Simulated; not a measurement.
**Ag2PdO2: a Ag atom hops into a vacancy**

Aim: the barrier for Ag5 to jump 3.00 Å into the empty Ag site beside it, in a 2×2×1 supercell of Ag2PdO2 with one Ag atom removed. The band relaxes its own ends first.

All numbers below are computed with an electronic-structure code (DFT PBE, plane waves, PAW, scalar-relativistic, no spin polarisation).

### Step 1. The structure to begin with

The cell holds 19 atoms (Ag7O8Pd4): a = 6.024 Å, b = 9.123 Å, c = 5.659 Å, α = 66.23°, β = 74.57°, γ = 90.00°.

The empty site lies at (4.55, -0.01, -3.52) Å, and Ag5 starts at (4.58, 2.99, -3.56) Å. All atoms were shaken by about 0.02 Å to break the symmetry.

As a file:

```xyz
19
Lattice="0.0000 6.0242 0.0000 9.1227 0.0000 0.0000 2.2807 1.5060 -4.9555" Properties=species:S:1:pos:R:3 pbc="T T T"
Pd   -0.0180    0.0142   -0.0088
O     4.5871    1.5027   -1.3492
O     2.3005    3.0309   -3.6069
Ag    2.2780    1.4727   -1.4100
Ag    4.5848    2.9887   -3.5617
Pd    4.5499   -0.0030    0.0015
O     9.1466    1.5313   -1.3610
O     6.8662    2.9952   -3.5880
Ag    6.8558    1.4885   -1.4228
Ag    9.1437    2.9995   -3.5241
Pd   -0.0156    3.0035   -0.0493
O     4.5582    4.5221   -1.3491
O     2.3103    5.9763   -3.5861
Ag    2.2585    4.5540   -1.3529
Pd    4.5452    3.0193    0.0236
O     9.0973    4.5325   -1.4025
O     6.8537    6.0150   -3.5945
Ag    6.8140    4.5562   -1.4006
Ag    9.1281    5.9861   -3.5536
```

### Step 2. Relaxing the ends and the band

crystal.atoms is the first end and neb.final_atoms the second, which differs in Ag5 alone.

The input, input.yaml:

```yaml
crystal:
  lattice:
    - [0.0, 6.024154, -3.0e-07]
    - [9.122706, 0.0, -4.6e-07]
    - [2.28067625, 1.50603825, -4.95549119]
  atoms:
    - { symbol: Pd, position: [0.00191255, -0.00241399, 0.00177219] }
    - { symbol: O, position: [0.18137232, 0.43475162, 0.27227136] }
    - { symbol: O, position: [0.32115099, 0.07020158, 0.7278689] }
    - { symbol: Ag, position: [0.17334007, 0.17857796, 0.28453154] }
    - { symbol: Ag, position: [0.3164353, 0.32288983, 0.71873285] }
    - { symbol: Pd, position: [-0.00042609, 0.49882199, -0.00029291] }
    - { symbol: O, position: [0.18553856, 0.93395782, 0.27463921] }
    - { symbol: O, position: [0.31618637, 0.57163929, 0.72404487] }
    - { symbol: Ag, position: [0.17531531, 0.67972998, 0.28711419] }
    - { symbol: Ag, position: [0.32012105, 0.82451347, 0.71114931] }
    - { symbol: Pd, position: [0.49608736, -0.0041938, 0.00995388] }
    - { symbol: O, position: [0.68259711, 0.4315906, 0.27224437] }
    - { symbol: O, position: [0.81113855, 0.07233432, 0.72365607] }
    - { symbol: Ag, position: [0.68770734, 0.17931878, 0.27301973] }
    - { symbol: Pd, position: [0.50238878, 0.49942211, -0.00475794] }
    - { symbol: O, position: [0.68162755, 0.9264631, 0.28301076] }
    - { symbol: O, position: [0.81713539, 0.56994712, 0.72534896] }
    - { symbol: Ag, position: [0.68565795, 0.67627502, 0.28262688] }
    - { symbol: Ag, position: [0.81440874, 0.82130876, 0.71710897] }
kpoints:
  mp_grid: { grid: [3, 2, 3] }
magnetization:
  spin_polarized: false
scf:
  occupations: { method: fermi_dirac, width: 0.1 }
hamiltonian:
  pseudopotentials: { kind: paw }
  xc: pbe
basis:
  ecutwfc: 420
neb:
  images: 3
  relax_end_points: true
  climbing: true
  f_tol: 0.1
  max_iterations: 40
  order_check: false
  final_atoms:
    - { symbol: Pd, position: [0.00191255, -0.00241399, 0.00177219] }
    - { symbol: O, position: [0.18137232, 0.43475162, 0.27227136] }
    - { symbol: O, position: [0.32115099, 0.07020158, 0.7278689] }
    - { symbol: Ag, position: [0.17334007, 0.17857796, 0.28453154] }
    - { symbol: Ag, position: [-0.17975982, 0.32122346, 0.70942882] }
    - { symbol: Pd, position: [-0.00042609, 0.49882199, -0.00029291] }
    - { symbol: O, position: [0.18553856, 0.93395782, 0.27463921] }
    - { symbol: O, position: [0.31618637, 0.57163929, 0.72404487] }
    - { symbol: Ag, position: [0.17531531, 0.67972998, 0.28711419] }
    - { symbol: Ag, position: [0.32012105, 0.82451347, 0.71114931] }
    - { symbol: Pd, position: [0.49608736, -0.0041938, 0.00995388] }
    - { symbol: O, position: [0.68259711, 0.4315906, 0.27224437] }
    - { symbol: O, position: [0.81113855, 0.07233432, 0.72365607] }
    - { symbol: Ag, position: [0.68770734, 0.17931878, 0.27301973] }
    - { symbol: Pd, position: [0.50238878, 0.49942211, -0.00475794] }
    - { symbol: O, position: [0.68162755, 0.9264631, 0.28301076] }
    - { symbol: O, position: [0.81713539, 0.56994712, 0.72534896] }
    - { symbol: Ag, position: [0.68565795, 0.67627502, 0.28262688] }
    - { symbol: Ag, position: [0.81440874, 0.82130876, 0.71710897] }
```

Run with:

```sh
> dft run input.yaml --threads 4 --pin off --max-ram 8192MiB --backend cpu --events-out ev --progress --plain --runs-dir out
```

What it wrote, cut to the lines that bear on the results:

```text
Warning: neb: disabling space-group detection — the band's intermediate images generally break the endpoint symmetry, so no spatial operation reduces the k-mesh or symmetrises the density, except that a semilocal band can use its path's symmetry ahead of convergence; time reversal is [...]
Warning: RAYON_NUM_THREADS=4 ignored (pool sized by the plan → 4); use --threads N
[...]
Pseudopotentials: kind: paw
Pseudopotential: Pd, paw, valence charge 18, recommended cutoff 420 eV (normal), Pd.paw
Pseudopotential: O, paw, valence charge 6, recommended cutoff 420 eV (normal), O.paw
Pseudopotential: Ag, paw, valence charge 19, recommended cutoff 420 eV (normal), Ag.paw
Functional definition: PBE
[...]
parallel-image band execution: 3 concurrent image workers
NEB image 0
Crystal: 19 atoms, lattice volume = 272.337 Å³
Basis set: ecut = 420 eV, 5305 PW (Γ), exchange–correlation on 90×128×80 points (8 copies of the dense FFT grid, shifted against one another)
Bands: 152, of which v1, the nominal top of the filled ones, is band 127 counted from 1 (126 counted from 0)
Symmetry: 1 space group operations
k-points: 10 of 18 (time reversal used)
[...]
SCF iter   1: F=—  HF=-85548.547562 eV  |F-HF|=—  |Δ(HF+E_count)|=         —  Δρ=6.20e-3  dr2=8.62e-2  ethr=1.77e-3  ⟨swp⟩=5.2  Hψ=5336  notcnv=0  defer=76
[...]
NSCF: frozen V_eff on 10 k-points
NEB image 4
[...]
NSCF: frozen V_eff on 10 k-points
NEB end point (image 0): max|allowed force component| = 1.136e0 eV/Å (the criterion of neb.relax_end_points is 2.000e-2)
NEB end point (image 4): max|allowed force component| = 1.122e0 eV/Å (the criterion of neb.relax_end_points is 2.000e-2)
NEB image 0, for its relaxation
[...]
NEB image 0, for its relaxation
[...]
SCF iter   5: F=—  HF=-85548.701628 eV  |F-HF|=—  |Δ(HF+E_count)|=   1.23e-4  Δρ=1.48e-4  dr2=8.71e-5  ethr=2.51e-7  ⟨swp⟩=2.0  Hψ=2138  notcnv=0  defer=19
```

### Step 3. The output, continued

Output, continued, cut to the lines that bear on the results:

```text
SCF iter   6: F=—  HF=-85548.701508 eV  |F-HF|=—  |Δ(HF+E_count)|=   1.20e-4  Δρ=6.99e-5  dr2=1.24e-5  ethr=3.44e-8  ⟨swp⟩=2.0  Hψ=2217  notcnv=0  defer=37
[...]
NEB image 0, for its relaxation
[...]
NEB image 0, for its relaxation
[...]
NEB image 0
[...]
NSCF: frozen V_eff on 10 k-points
NEB end point (image 0): relaxed in 28 SCF iterations, 0.218686 eV lower, largest move of an atom 0.179 Å; not tested for a saddle point
NEB image 4, for its relaxation
[...]
NEB image 4, for its relaxation
[...]
NEB image 4, for its relaxation
[...]
NEB image 4, for its relaxation
[...]
NEB image 4, for its relaxation
[...]
SCF iter   7: F=-85548.757068 eV  HF=-85548.757068 eV  |F-HF|=3.41e-8  |Δ(HF+E_count)|=   2.03e-8  Δρ=4.31e-6  dr2=5.01e-8  ethr=3.95e-11  ⟨swp⟩=4.0  Hψ=4791  notcnv=0
[...]
NEB image 4
[...]
```

### Step 4. The log goes on

The log, continued, cut to the lines that bear on the results:

```text
SCF iter   1: F=—  HF=-85548.757053 eV  |F-HF|=—  |Δ(HF+E_count)|=         —  Δρ=4.33e-6  dr2=5.06e-8  ethr=2.00e-11  ⟨swp⟩=1.8  Hψ=4340  notcnv=0
[...]
NSCF: frozen V_eff on 10 k-points
NEB end point (image 4): relaxed in 35 SCF iterations, 0.218503 eV lower, largest move of an atom 0.158 Å; not tested for a saddle point
NEB image 1
[...]
NEB image 2
[...]
NEB image 3
[...]
SCF iter   9: F=-85548.659304 eV  HF=-85548.659304 eV  |F-HF|=8.73e-9  |Δ(HF+E_count)|=   1.58e-8  Δρ=2.27e-6  dr2=1.33e-8  ethr=3.95e-11  ⟨swp⟩=4.0  Hψ=4741  notcnv=0
[...]
NEB iter   1: max|band force component| = 6.564e-1 eV/Å  barrier→ = 0.2026 eV  barrier← = 0.2030 eV  Δτ_max = 0.0688 Å  (49 SCF iters)
[...]
NEB iter   4: max|band force component| = 1.801e-1 eV/Å  barrier→ = 0.0763 eV  barrier← = 0.0768 eV  CI = image 2  Δτ_max = 0.0263 Å  (8 SCF iters)
[...]
    - { symbol: Ag, position: [0.17820997152845458, 0.6785914636915183, 0.2873079996973016] }
    - { symbol: Ag, position: [0.3204607628235631, 0.8235235182548242, 0.7103604603381086] }
    - { symbol: Pd, position: [0.5014921890083174, 0.0006415913726846975, -0.008685471482584315] }
    - { symbol: O, position: [0.6765444290378855, 0.42547111281167405, 0.27776441206558855] }
    - { symbol: O, position: [0.8195399146541466, 0.05815953403418378, 0.7191851961573044] }
    - { symbol: Ag, position: [0.6855304682550656, 0.18501551546530545, 0.2677460715773397] }
    - { symbol: Pd, position: [0.4967282114691952, 0.5014618992187659, 0.005563287156553432] }
    - { symbol: O, position: [0.6802384729507003, 0.9362562841740966, 0.270967289213045] }
    - { symbol: O, position: [0.8145951302316928, 0.5830392479774625, 0.7287012922186289] }
    - { symbol: Ag, position: [0.6708677581901323, 0.6688541644724539, 0.3061285731000151] }
    - { symbol: Ag, position: [0.8178335956345439, 0.8224606976723993, 0.7178247624861818] }
```

Wall time 2.6 min (4 threads of Intel Xeon 6975P-C (Granite Rapids), shared host); peak memory 2.2 GiB.

### Step 5. The band, image by image

The 3 inner images lie between the fixed ends 0 and 4. Energy is taken from image 0, and the path length is the program's own coordinate along the band.

| image | path (Å) | energy (eV) | Ag5 x y z (Å) | band force (eV/Å) |
| --- | --- | --- | --- | --- |
| 0 | 0.000 | 0.0000 | 4.58 3.04 -3.54 | - |
| 1 | 0.721 | 0.0542 | 4.57 2.33 -3.62 | 0.061 |
| 2* | 1.442 | 0.0752 | 4.57 1.62 -3.67 | 0.020 |
| 3 | 2.253 | 0.0334 | 4.56 0.82 -3.66 | 0.048 |
| 4 | 3.063 | -0.0004 | 4.58 0.03 -3.54 | - |

The star marks the climbing image.

image, energy (eV) and a bar:
```
        0      0.000 
        1      0.054 ######################
        2      0.075 ##############################
        3      0.033 #############
        4      0.000
```

How the highest energy settled:

| iteration | highest image above image 0 (eV) | largest band force (eV/Å) |
| --- | --- | --- |
| 1 | 0.2026 | 0.656 |
| 2 | 0.1048 | 0.353 |
| 3 | 0.0817 | 0.088 |
| 4 | 0.0763 | 0.180 |
| 5 | 0.0752 | 0.061 |

Positions of all images (Å):

```xyz
19
Lattice="0.000 6.024 0.000 9.123 0.000 0.000 2.281 1.506 -4.955" Properties=species:S:1:pos:R:3 pbc="T T T" image=0 dE=0.0000
Pd   -0.004    0.016    0.004
O     4.516    1.515   -1.379
O     2.321    3.020   -3.562
Ag    2.311    1.444   -1.435
Ag    4.575    3.042   -3.543
Pd    4.570   -0.024   -0.027
O     9.205    1.540   -1.370
O     6.843    2.973   -3.573
Ag    6.835    1.475   -1.436
Ag    9.143    3.020   -3.560
Pd   -0.005    3.033    0.021
O     4.530    4.465   -1.381
O     2.150    6.055   -3.595
Ag    2.277    4.504   -1.261
Pd    4.572    2.992    0.004
O     9.117    4.524   -1.376
O     6.959    6.017   -3.604
Ag    6.812    4.549   -1.455
Ag    9.118    6.027   -3.567
19
Lattice="0.000 6.024 0.000 9.123 0.000 0.000 2.281 1.506 -4.955" Properties=species:S:1:pos:R:3 pbc="T T T" image=1 dE=0.0542
Pd   -0.037   -0.001    0.018
O     4.507    1.517   -1.382
O     2.246    3.016   -3.549
Ag    2.281    1.507   -1.385
Ag    4.574    2.330   -3.616
Pd    4.600   -0.025   -0.028
O     9.176    1.520   -1.350
O     6.913    2.992   -3.588
Ag    6.840    1.452   -1.412
Ag    9.139    3.000   -3.531
Pd   -0.002    3.020    0.033
O     4.521    4.481   -1.370
O     2.160    6.034   -3.582
Ag    2.292    4.544   -1.310
Pd    4.573    3.005   -0.003
O     9.139    4.513   -1.360
O     6.981    6.019   -3.602
Ag    6.797    4.500   -1.498
Ag    9.135    6.009   -3.571
19
Lattice="0.000 6.024 0.000 9.123 0.000 0.000 2.281 1.506 -4.955" Properties=species:S:1:pos:R:3 pbc="T T T" image=2 dE=0.0752
Pd   -0.080   -0.008    0.025
O     4.510    1.492   -1.395
O     2.178    3.005   -3.551
Ag    2.270    1.520   -1.260
Ag    4.569    1.616   -3.673
Pd    4.637   -0.028   -0.039
O     9.159    1.508   -1.339
O     6.967    2.994   -3.618
Ag    6.846    1.506   -1.424
Ag    9.133    3.000   -3.520
Pd   -0.014    3.008    0.043
O     4.515    4.494   -1.376
O     2.171    6.020   -3.564
Ag    2.298    4.533   -1.327
Pd    4.587    3.001   -0.028
O     9.159    4.506   -1.343
O     6.981    6.005   -3.611
Ag    6.800    4.502   -1.517
Ag    9.140    6.008   -3.557
19
Lattice="0.000 6.024 0.000 9.123 0.000 0.000 2.281 1.506 -4.955" Properties=species:S:1:pos:R:3 pbc="T T T" image=3 dE=0.0334
Pd   -0.060    0.016    0.030
O     4.525    1.459   -1.394
O     2.147    3.035   -3.571
Ag    2.270    1.465   -1.154
Ag    4.560    0.821   -3.665
Pd    4.616   -0.031   -0.017
O     9.135    1.518   -1.351
O     6.982    2.997   -3.623
Ag    6.833    1.560   -1.439
Ag    9.127    3.012   -3.537
Pd   -0.012    3.025    0.029
O     4.517    4.508   -1.374
O     2.237    6.027   -3.550
Ag    2.310    4.458   -1.429
Pd    4.584    2.993   -0.033
O     9.175    4.534   -1.348
O     6.920    5.980   -3.587
Ag    6.809    4.528   -1.489
Ag    9.141    6.027   -3.558
19
Lattice="0.000 6.024 0.000 9.123 0.000 0.000 2.281 1.506 -4.955" Properties=species:S:1:pos:R:3 pbc="T T T" image=4 dE=-0.0004
Pd   -0.005    0.022    0.019
O     4.522    1.448   -1.375
O     2.157    3.045   -3.596
Ag    2.269    1.497   -1.254
Ag    4.579    0.030   -3.541
Pd    4.570   -0.024    0.011
O     9.106    1.513   -1.377
O     6.967    3.002   -3.600
Ag    6.802    1.548   -1.459
Ag    9.126    3.014   -3.569
Pd   -0.007    3.029    0.003
O     4.507    4.524   -1.372
O     2.327    6.033   -3.562
Ag    2.302    4.460   -1.431
Pd    4.568    2.985   -0.021
O     9.193    4.551   -1.372
O     6.849    5.981   -3.565
Ag    6.826    4.497   -1.431
Ag    9.149    6.029   -3.557
```

### Step 6. Results

| quantity | value |
| --- | --- |
| relaxation of the ends | 0.219 eV lower, moves up to 0.18 Å; 0.219 eV lower, moves up to 0.16 Å |
| barrier forwards | 0.075 eV |
| barrier backwards | 0.076 eV |
| second end relative to first | 0.000 eV |
| highest image | 2 of 0 to 4, climbing |
| band iterations | 5 |

What this shows: Along this path the system climbs 0.075 eV from the first end (2.9 kT at 300 K). The ends differ by 1 meV at most, as they were set up to be equivalent. The input switches the test of curvatures off, so the top was not shown to be a first-order saddle. In 19 atoms the vacancy feels its images, and neither cell size nor mesh was tested. The vacancy is neutral; in an ionic crystal a charged one is often the stable form, and its barrier can differ. The cell holds an odd number of electrons and is run without spin, so the carrier that the neutral vacancy leaves (a hole for a missing cation, an electron for a missing anion) is spread over both spins.
